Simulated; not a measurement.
**K3NaS2: a line through an energy map**

One line of a two-coordinate grid on K₃NaS₂ (P-6m2, No. 187; 6 atoms in the cell): equal normal strain along x, y and z is varied, at equal engineering shear yz, xz and xy = −10 %.

Computed with an electronic-structure code (DFT LDA, scalar-relativistic, plane waves, PAW, unless a step's input says otherwise).

## 1. Starting point

Symmetry: P-6m2, No. 187, hexagonal system. Conventional cell: a = 4.951 Å, b = 4.951 Å, c = 6.802 Å, α = 90.00°, β = 90.00°, γ = 120.00°. Around K (site symmetry 3m) lie 3 Na at 3.32 Å and 6 S at 3.32 to 3.33 Å and 5 K at 3.33 to 3.42 Å. K (site symmetry -6m2) is surrounded by 3 S at 2.86 Å. Na (site symmetry -6m2) is surrounded by 3 S at 2.86 Å. Around S (site symmetry -6m2) lie 3 Na at 2.86 Å and 6 K at 3.32 Å. Around S (site symmetry -6m2) lie 9 K at 2.86 to 3.33 Å.

Structure file:

```cif
data_structure
_symmetry_space_group_name_H-M 'P 1'
_symmetry_Int_Tables_number 1
_cell_length_a 4.9514
_cell_length_b 4.9514
_cell_length_c 6.8025
_cell_angle_alpha 90.000
_cell_angle_beta 90.000
_cell_angle_gamma 120.000
_cell_volume 144.43
loop_
_atom_site_label
_atom_site_type_symbol
_atom_site_fract_x
_atom_site_fract_y
_atom_site_fract_z
_atom_site_occupancy
K1 K 0.66667 0.33333 0.74879 1
K2 K 0.66667 0.33333 0.25121 1
K3 K 0.33333 0.66667 0.00000 1
Na1 Na 0.00000 0.00000 0.50000 1
S1 S 0.33333 0.66667 0.50000 1
S2 S 0.00000 0.00000 0.00000 1
```

It goes back to a database entry, which need not be the stable form.

It is the result of an earlier relaxation at this level (volume 24.07 Å³/atom; gap on the mesh: 2.15 eV).

## 2. The scan

The energy is mapped over two homogeneous strains (x along [1 0 0], y along [1 2 0], z along [0 0 1] of the conventional cell).

- equal engineering shear yz, xz and xy: 7 values from −15 to 15 %
- equal normal strain along x, y and z: 7 values from −5.00 to 5.00 %

Nothing else is relaxed (fractional coordinates fixed). Energies count from the relaxed crystal. Points are written as (first, second).

## 3. Point (−10 %, −5.00 %)

File input.yaml:

```yaml
crystal:
  lattice:
    - [4.7038093882, -0.2475689152, -0.2475689152]
    - [-2.5663056638, 4.1974028824, -0.0906165121]
    - [-0.3401244298, -0.3401244298, 6.4623641671]
  atoms:
    - { symbol: K, position: [0.6666666667, 0.3333333333, 0.7487917724] }
    - { symbol: K, position: [0.6666666667, 0.3333333333, 0.2512082276] }
    - { symbol: K, position: [0.3333333333, 0.6666666667, 0.0] }
    - { symbol: Na, position: [0.0, 0.0, 0.5] }
    - { symbol: S, position: [0.3333333333, 0.6666666667, 0.5] }
    - { symbol: S, position: [0.0, 0.0, 0.0] }
basis:
  ecutwfc: 520.0
kpoints:
  mp_grid: { grid: [6, 6, 4] }
hamiltonian:
  xc: lda
scf:
  occupations: { method: gaussian, width: 0.05 }
output:
  forces: true
  stress: true
  eigenvalues: true
```

Started as:

```
> dft run input.yaml --threads 1 --pin off --max-ram 2048MiB --backend cpu --events-out ev --progress --plain --runs-dir out
```

The session goes on with these runs: the other points of the line.

Q: Predict the outcome of this session. Wanted: for each run, equal normal strain along x, y and z; energy; slope; pressure; largest force on an atom.

As calculated:

```
equal normal strain along x, y and z (%)  step  energy (meV/atom)  slope (meV/atom per %)  pressure (GPa)  band gap on the k-mesh (eV)  largest force on an atom (eV/Å)
                                   −5.00     3                144                   −34.2             8.0                         2.49                             0.67
                                   −3.33     4                 97                   −22.7             5.0                         2.29                             0.61
                                   −1.67     5                 67                   −13.0             2.7                         2.09                             0.56
                                    0.00     6                 53                    −4.8             0.8                         1.90                             0.51
                                    1.67     –                 51                     2.1            −0.7                         1.72                             0.46
                                    3.33     7                 59                     7.9            −1.8                         1.56                             0.42
                                    5.00     8                 77                    12.8            −2.7                         1.41                             0.38
```

Energies count from the relaxed crystal. Rows without a step come from runs not printed here or follow by symmetry. Slopes come from the forces and the stress, not from differences of energies.

What this shows: The lowest point of the line is at 1.67 %, 51 meV/atom from the zero. A fit to energies and slopes at the lowest point and its two neighbours puts the minimum at 1.124 %, with a curvature of about 4 meV/atom per %². Divided by the reference volume, that is a stiffness of about 270 GPa for this pattern of strain, with the ions clamped. The highest point, at −5.00 %, lies 93 meV/atom above the lowest. This is one cut through a surface in two coordinates; the map's lowest point lies off it.

Cost: 8 timed runs behind this (inputs of 6 atoms) took 9.4 s to 11 min of wall time each (median 14 s), on one thread of Intel Xeon 6975P-C (Granite Rapids). Of these: LDA cell relaxation, 9.4 s; LDA single point (6 runs), 12 to 17 s each. This isn't a like-for-like benchmark. The hosts were shared, and the program was a development build.
